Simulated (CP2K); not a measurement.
# A workflow on C2H8BN2P (SMILES C[B-]([NH3+])(P)C#N)

Aim: a structure relaxation (singlet C2H8BN2P, AM1), then energy and gradient (doublet C2H8BN2P−, AM1), then a structure relaxation (doublet C2H8BN2P−, AM1), then energy and forces (singlet C2H8BN2P, AM1) of C2H8BN2P. 

Program for the calculation: CP2K 2026.2.

2 further runs of the same task are left out: 2 set aside as unsound or not needed.

**1. Starting point**

C2H8BN2P: 14 atoms, total charge 0, spin state singlet. SMILES: `C[B-]([NH3+])(P)C#N`. Geometry: relaxed at GFN2-xTB. This is one conformer, not always the lowest. The run starts from this shape.

Bond lengths: C1–B2 1.618 Å, B2–N3 1.657 Å, B2–P4 2.001 Å, B2–C5 1.545 Å, C5–N6 1.149 Å, C1–H7 1.090 Å, C1–H8 1.088 Å, C1–H9 1.091 Å, N3–H10 1.018 Å, N3–H11 1.018 Å, N3–H12 1.018 Å, P4–H13 1.387 Å, P4–H14 1.382 Å. Some angles: C1–B2–N3 106.8°, C1–B2–P4 115.6°, C1–B2–C5 113.9°, N3–B2–P4 104.1°, N3–B2–C5 105.4°, P4–B2–C5 110.0°, B2–C5–N6 179.3°, B2–C1–H7 112.1°, B2–C1–H8 111.3°, B2–C1–H9 112.2°.

**2. A structure relaxation at AM1 (run 1)**

Contents of molecule.pdb:

```
HETATM    1 C    MOL A   1      -0.608  -0.595   1.188  1.00  0.00           C
HETATM    2 B    MOL A   1      -0.114   0.152  -0.159  1.00  0.00           B
HETATM    3 N    MOL A   1       1.383   0.784   0.164  1.00  0.00           N
HETATM    4 P    MOL A   1       0.190  -1.033  -1.742  1.00  0.00           P
HETATM    5 C    MOL A   1      -0.989   1.359  -0.563  1.00  0.00           C
HETATM    6 N    MOL A   1      -1.639   2.253  -0.878  1.00  0.00           N
HETATM    7 H    MOL A   1       0.070  -1.395   1.485  1.00  0.00           H
HETATM    8 H    MOL A   1      -1.588  -1.048   1.053  1.00  0.00           H
HETATM    9 H    MOL A   1      -0.697   0.092   2.031  1.00  0.00           H
HETATM   10 H    MOL A   1       2.013   0.023   0.408  1.00  0.00           H
HETATM   11 H    MOL A   1       1.733   1.257  -0.667  1.00  0.00           H
HETATM   12 H    MOL A   1       1.325   1.444   0.937  1.00  0.00           H
HETATM   13 H    MOL A   1       0.042  -2.240  -1.075  1.00  0.00           H
HETATM   14 H    MOL A   1      -1.121  -1.053  -2.180  1.00  0.00           H
END
```

Contents of job.inp:

```
&GLOBAL
   PROJECT_NAME job
   RUN_TYPE GEO_OPT
   PRINT_LEVEL LOW
&END GLOBAL
&FORCE_EVAL
   METHOD QUICKSTEP
   &DFT
      &QS
         METHOD AM1
         EPS_DEFAULT 1.0E-10
         &SE
            &COULOMB
               CUTOFF [angstrom] 50
               RC_RANGE [angstrom] 0
            &END COULOMB
            &EXCHANGE
               CUTOFF [angstrom] 50
               RC_RANGE [angstrom] 0
            &END EXCHANGE
         &END SE
      &END QS
      &POISSON
         PERIODIC NONE
         POISSON_SOLVER ANALYTIC
      &END POISSON
      &SCF
         SCF_GUESS ATOMIC
         EPS_SCF 1.0E-06
         MAX_SCF 100
         ADDED_MOS 2
         &DIAGONALIZATION
            ALGORITHM STANDARD
         &END DIAGONALIZATION
         &MIXING
            METHOD DIRECT_P_MIXING
            ALPHA 0.4
         &END MIXING
      &END SCF
      &PRINT
         &MOMENTS
            PERIODIC F
            REFERENCE COM
            MAX_MOMENT 1
         &END MOMENTS
         &MULLIKEN OFF
         &END MULLIKEN
         &HIRSHFELD OFF
         &END HIRSHFELD
      &END PRINT
   &END DFT
   &SUBSYS
      &CELL
         ABC 19.7 20.5 20.2
         PERIODIC NONE
      &END CELL
      &TOPOLOGY
         COORD_FILE_NAME molecule.pdb
         COORD_FILE_FORMAT PDB
         CONN_FILE_FORMAT OFF
         &CENTER_COORDINATES
         &END CENTER_COORDINATES
      &END TOPOLOGY
   &END SUBSYS
&END FORCE_EVAL
&MOTION
   &GEO_OPT
      OPTIMIZER BFGS
      MAX_ITER 100
      MAX_FORCE 4.5E-04
      RMS_FORCE 3.0E-04
   &END GEO_OPT
   &PRINT
      &TRAJECTORY
         &EACH
            GEO_OPT 1
         &END EACH
      &END TRAJECTORY
      &FORCES ON
         &EACH
            GEO_OPT 1
         &END EACH
      &END FORCES
      &RESTART OFF
      &END RESTART
      &RESTART_HISTORY OFF
      &END RESTART_HISTORY
   &END PRINT
&END MOTION
```

Started as:

```sh
OMP_NUM_THREADS=1 cp2k.psmp -i job.inp -o job.out
```

The log of the run:

```text
CP2K| version string:                                       CP2K version 2026.2
 CP2K| Input file name                                                   job.inp

 GLOBAL| Basis set file name                                           BASIS_SET
 GLOBAL| Potential file name                                           POTENTIAL
 GLOBAL| Coordinate file name                                       molecule.pdb
 GLOBAL| Method name                                                        CP2K
 GLOBAL| Project name                                                        job
 GLOBAL| Run type                                                        GEO_OPT
 GLOBAL| FFT library                                                       FFTW3
 GLOBAL| Diagonalization library                                       ScaLAPACK
 GLOBAL| Global print level                                                  LOW
 GLOBAL| Total number of message passing processes                             1
 GLOBAL| Number of threads for this process                                    1
 GLOBAL| CPU model name                                                  UNKNOWN

                                   2008 - 2015

 SEMIEMPIRICAL|                             Coulomb Integral cutoff/taper values
 SEMIEMPIRICAL| Cutoff [a.u.]                                             94.486
 SEMIEMPIRICAL| Taper  [a.u.]                                             94.486
 SEMIEMPIRICAL| Range  [a.u.]                                              0.000

 SEMIEMPIRICAL|                            Exchange Integral cutoff/taper values
 SEMIEMPIRICAL| Cutoff [a.u.]                                             94.486
 SEMIEMPIRICAL| Taper  [a.u.]                                             94.486
 SEMIEMPIRICAL| Range  [a.u.]                                              0.000

 TOTAL NUMBERS AND MAXIMUM NUMBERS

  Total number of            - Atomic kinds:                                   5
                             - Atoms:                                         14
                             - Shell sets:                                    20
                             - Shells:                                        20
                             - Primitive Cartesian functions:                120
                             - Cartesian basis functions:                     32
                             - Spherical basis functions:                     32

  Maximum angular momentum of the orbital basis functions:                     1

 SCF PARAMETERS         Density guess:                                    ATOMIC
                        --------------------------------------------------------
                        max_scf:                                             100
                        max_scf_history:                                       0
                        max_diis:                                              4
                        --------------------------------------------------------
                        eps_scf:                                        1.00E-06
                        eps_scf_history:                                0.00E+00
                        eps_diis:                                       1.00E-01
                        eps_eigval:                                     1.00E-05
                        --------------------------------------------------------
                        level_shift [a.u.]:                             0.000000
                        added MOs                                         2    0
                        --------------------------------------------------------
                        Mixing method:                           DIRECT_P_MIXING
                        --------------------------------------------------------
                        No outer SCF

 BFGS| Use rational function optimization for step estimation:                NO
 BFGS| Use model Hessian for initial guess:                                  YES
 BFGS| Restart Hessian:                                                       NO
 BFGS| Trust radius:                                                       0.472

 *******************************************************************************
 ***                     STARTING GEOMETRY OPTIMIZATION                      ***
 ***                                   BFGS                                  ***
 *******************************************************************************

 Extrapolation method: initial_guess

 Number of electrons:                                                         34
 Number of occupied orbitals:                                                 17
 Number of molecular orbitals:                                                19

 Number of orbital functions:                                                 32
 Number of independent orbital functions:                                     32

 SCF WAVEFUNCTION OPTIMIZATION

  Step     Update method      Time    Convergence         Total energy    Change
[... 84 lines left out ...]
  Total energy [eV]:                                         -977.71297549770327
[... 37 lines left out ...]
 OPT| RMS gradient is converged                                               NO
[... 75 lines left out ...]
 OPT| Convergence limit for maximum gradient                        0.0004500000
[... 73 lines left out ...]
 OPT| Maximum step size is converged                                          NO
[... 62 lines left out ...]
 SE_DIPOLE| Derivative [a.u.]       0.00000000       0.00000000       0.00000000
[... 76 lines left out ...]
 SE_DIPOLE| Dipole type                                             non-periodic
[... 65 lines left out ...]
  *** SCF run converged in    11 steps ***
[... 43 lines left out ...]
 OPT| Convergence limit for RMS gradient                            0.0003000000
[... 71 lines left out ...]
 OPT| RMS step size is converged                                              NO
[... 73 lines left out ...]
 OPT| Convergence limit for maximum step size                       0.0030000000
[... 59 lines left out ...]
 SE_DIPOLE| Moment [Debye]         -4.52939062       0.25806353      -3.88468055
[... 73 lines left out ...]
  Heat of formation [kcal/mol]:                                -8.84112733805469
[... 53 lines left out ...]
  Step     Update method      Time    Convergence         Total energy    Change
[... 52 lines left out ...]
 OPT| Maximum gradient is converged                                           NO
[... 72 lines left out ...]
 OPT| Convergence limit for RMS step size                           0.0015000000
[... 64 lines left out ...]
 OPT| Total energy [hartree]                                      -35.9417897460
[... 68 lines left out ...]
 SE_DIPOLE| Moment [a.u.]          -1.78405721      -0.12570560      -1.43992647
[... 72 lines left out ...]
  Total energy [eV]:                                         -978.03258624510386
[... 37 lines left out ...]
 OPT| RMS gradient is converged                                               NO
[... 72 lines left out ...]
 OPT| Convergence limit for maximum gradient                        0.0004500000
[... 63 lines left out ...]
 OPT| Maximum step size is converged                                          NO
[... 59 lines left out ...]
 SE_DIPOLE| Derivative [a.u.]       0.00000000       0.00000000       0.00000000
[... 74 lines left out ...]
 SE_DIPOLE| Dipole type                                             non-periodic
[... 64 lines left out ...]
  *** SCF run converged in    10 steps ***
[... 43 lines left out ...]
 OPT| Convergence limit for RMS gradient                            0.0003000000
[... 68 lines left out ...]
 OPT| RMS step size is converged                                              NO
[... 71 lines left out ...]
 OPT| Convergence limit for maximum step size                       0.0030000000
[... 58 lines left out ...]
 SE_DIPOLE| Moment [Debye]         -4.17716898      -1.35740381      -3.00512926
[... 72 lines left out ...]
  Heat of formation [kcal/mol]:                               -10.18293304522457
[... 53 lines left out ...]
  Step     Update method      Time    Convergence         Total energy    Change
[... 53 lines left out ...]
 OPT| Maximum gradient is converged                                          YES
[... 71 lines left out ...]
 OPT| Convergence limit for RMS step size                           0.0015000000
[... 62 lines left out ...]
 OPT| Total energy [hartree]                                      -35.9434851305
[... 67 lines left out ...]
 SE_DIPOLE| Moment [a.u.]          -1.64157175      -0.51527565      -1.19817743
[... 69 lines left out ...]
  Total energy [eV]:                                         -978.07209658920840
[... 37 lines left out ...]
 OPT| RMS gradient is converged                                              YES
[... 70 lines left out ...]
 OPT| Convergence limit for maximum gradient                        0.0004500000
[... 67 lines left out ...]
 OPT| Maximum step size is converged                                          NO
[... 55 lines left out ...]
 SE_DIPOLE| Derivative [a.u.]       0.00000000       0.00000000       0.00000000
[... 70 lines left out ...]
 SE_DIPOLE| Dipole type                                             non-periodic
[... 61 lines left out ...]
  *** SCF run converged in     7 steps ***
[... 6 lines left out ...]
  Total energy [eV]:                                         -978.07215260997111

  Atomic reference energy [eV]:                               977.63024427167477
  Heat of formation [kcal/mol]:                               -10.19064918000185

 SE_DIPOLE| Dipole type                                             non-periodic
 SE_DIPOLE| Moment [a.u.]          -1.63995774      -0.51894285      -1.20090793
 SE_DIPOLE| Moment [Debye]         -4.16835640      -1.31902104      -3.05240321
 SE_DIPOLE| Derivative [a.u.]       0.00000000       0.00000000       0.00000000

 ENERGY| Total FORCE_EVAL ( QS ) energy [hartree]            -35.943491803499583

 OPT| **************************************************************************
 OPT| Step number                                                             62
 OPT| Optimization method                                                   BFGS
 OPT| Total energy [hartree]                                      -35.9434918035
 OPT| Effective energy change [hartree]                            -0.0000000764
 OPT| Predicted energy change [hartree]                            -0.0000000576
 OPT| Scaling factor                                                0.0000000000
 OPT| Step size                                                     0.0024315425
 OPT| Trust radius                                                  0.4724315332
 OPT| Decrease in energy                                                     YES
 OPT| Used time [s]                                                        0.014
 OPT|
 OPT| Maximum step size                                             0.0024315425
 OPT| Convergence limit for maximum step size                       0.0030000000
 OPT| Maximum step size is converged                                         YES
 OPT|
 OPT| RMS step size                                                 0.0007914819
 OPT| Convergence limit for RMS step size                           0.0015000000
 OPT| RMS step size is converged                                             YES
 OPT|
 OPT| Maximum gradient                                              0.0000738251
 OPT| Convergence limit for maximum gradient                        0.0004500000
 OPT| Maximum gradient is converged                                          YES
 OPT|
 OPT| RMS gradient                                                  0.0000248344
 OPT| Convergence limit for RMS gradient                            0.0003000000
 OPT| RMS gradient is converged                                              YES
 OPT| **************************************************************************
 OPT| Estimated peak process memory after this step [MiB]                    139

 *******************************************************************************
 ***                    GEOMETRY OPTIMIZATION COMPLETED                      ***
 *******************************************************************************

 write_final_structure: Optimization converged, writing XYZ file gladly:
  job-FINAL-1_62.xyz

 write_final_structure: Optimization converged, writing CIF file gladly:
  job-FINAL-1_62.cif

 write_final_structure: Done!

                    Reevaluating energy at the minimum

 Extrapolation method: ASPC

 Number of electrons:                                                         34
 Number of occupied orbitals:                                                 17
 Number of molecular orbitals:                                                19

 Number of orbital functions:                                                 32
 Number of independent orbital functions:                                     32

 SCF WAVEFUNCTION OPTIMIZATION

  Step     Update method      Time    Convergence         Total energy    Change
  ------------------------------------------------------------------------------
     1 P_Mix/Diag. 0.40E+00    0.0     0.00028535       -35.9434914069 -3.59E+01
     2 P_Mix/Diag. 0.40E+00    0.0     0.00022445       -35.9434915096 -1.03E-07
     3 DIIS/Diag.  0.33E-04    0.0     0.00032596       -35.9434915925 -8.29E-08
     4 DIIS/Diag.  0.58E-05    0.0     0.00001547       -35.9434918029 -2.10E-07
     5 DIIS/Diag.  0.92E-05    0.0     0.00003562       -35.9434918019  1.07E-09
     6 DIIS/Diag.  0.14E-05    0.0     0.00000577       -35.9434918035 -1.62E-09
     7 DIIS/Diag.  0.29E-06    0.0     0.00000046       -35.9434918035 -1.78E-11

  *** SCF run converged in     7 steps ***

  Core-core repulsion energy [eV]:                           2787.04095826564071
  Core Hamiltonian energy [eV]:                             -1519.88949804608046
  Two-electron integral energy [eV]:                        -4490.44722565914344
  Electronic energy [eV]:                                   -3765.11311087565173

  Total energy [eV]:                                         -978.07215261001147

  Atomic reference energy [eV]:                               977.63024427167477
  Heat of formation [kcal/mol]:                               -10.19064918093372

 SE_DIPOLE| Dipole type                                             non-periodic
 SE_DIPOLE| Moment [a.u.]          -1.63995474      -0.51894397      -1.20090877
 SE_DIPOLE| Moment [Debye]         -4.16834878      -1.31902389      -3.05240533
 SE_DIPOLE| Derivative [a.u.]       0.00000000       0.00000000       0.00000000

 ENERGY| Total FORCE_EVAL ( QS ) energy [hartree]            -35.943491803499562

 MEMORY| Estimated peak process memory [MiB]                                 139

 -------------------------------------------------------------------------------
 -                                                                             -
 -                                T I M I N G                                  -
 -                                                                             -
 -------------------------------------------------------------------------------
 SUBROUTINE                       CALLS  ASD         SELF TIME        TOTAL TIME
                                MAXIMUM       AVERAGE  MAXIMUM  AVERAGE  MAXIMUM
 CP2K                                 1  1.0    0.002    0.002    1.242    1.242
 cp_geo_opt                           1  2.0    0.000    0.000    1.235    1.235
 geoopt_bfgs                          1  3.0    0.009    0.009    1.235    1.235
 cp_eval_at                          64  4.0    0.007    0.007    1.183    1.183
 qs_forces                           63  5.0    0.004    0.004    1.164    1.164
 qs_energies                         64  6.0    0.002    0.002    1.038    1.038
 scf_env_do_scf                      64  7.0    0.002    0.002    0.910    0.910
 scf_env_do_scf_inner_loop          698  8.0    0.023    0.023    0.908    0.908
 qs_scf_new_mos                     698  9.0    0.004    0.004    0.603    0.603
 calculate_dm_sparse                761 10.0    0.003    0.003    0.378    0.378
 cp_dbcsr_plus_fm_fm_t              761 11.0    0.005    0.005    0.374    0.374
 dbcsr_multiply_generic             761 12.0    0.018    0.018    0.282    0.282
 rebuild_ks_matrix                  761  9.7    0.001    0.001    0.281    0.281
 build_se_fock_matrix               761 10.7    0.005    0.005    0.280    0.280
 qs_ks_update_qs_env                698  9.0    0.002    0.002    0.235    0.235
 -------------------------------------------------------------------------------

 -------------------------------------------------------------------------------
```

Wall time 1.4 s (1 thread of Arm Neoverse V2, shared host).

The path in brief:

```
step  energy from the first frame kept (eV)  largest force (eV/Å)
   1                                 0.0000                1.5384
   4                                -0.2502                0.2064
   7                                -0.2918                0.1466
  10                                -0.3007                0.0866
  13                                -0.3129                0.1409
  16                                -0.3222                0.0946
  19                                -0.3275                0.0988
  22                                -0.3304                0.0749
  25                                -0.3374                0.1650
  28                                -0.3429                0.0636
  31                                -0.3478                0.1111
  34                                -0.3514                0.0853
  37                                -0.3540                0.0555
  40                                -0.3556                0.0441
  43                                -0.3569                0.0529
  46                                -0.3582                0.0473
  49                                -0.3586                0.0238
  52                                -0.3588                0.0307
  55                                -0.3590                0.0236
  58                                -0.3592                0.0130
  61                                -0.3592                0.0080
  63                                -0.3592                0.0047
```

After the run. Bond lengths: C1–B2 1.554 Å, B2–N3 1.557 Å, B2–P4 1.819 Å, B2–C5 1.532 Å, C5–N6 1.165 Å, C1–H7 1.110 Å, C1–H8 1.112 Å, C1–H9 1.112 Å, N3–H10 1.012 Å, N3–H11 1.011 Å, N3–H12 1.008 Å, P4–H13 1.366 Å, P4–H14 1.367 Å. Some angles: C1–B2–N3 113.7°, C1–B2–P4 109.6°, C1–B2–C5 116.2°, N3–B2–P4 98.5°, N3–B2–C5 110.4°, P4–B2–C5 106.8°, B2–C5–N6 177.4°, B2–C1–H7 107.7°, B2–C1–H8 109.0°, B2–C1–H9 111.4°.

(Continued in part 2 of 4.)
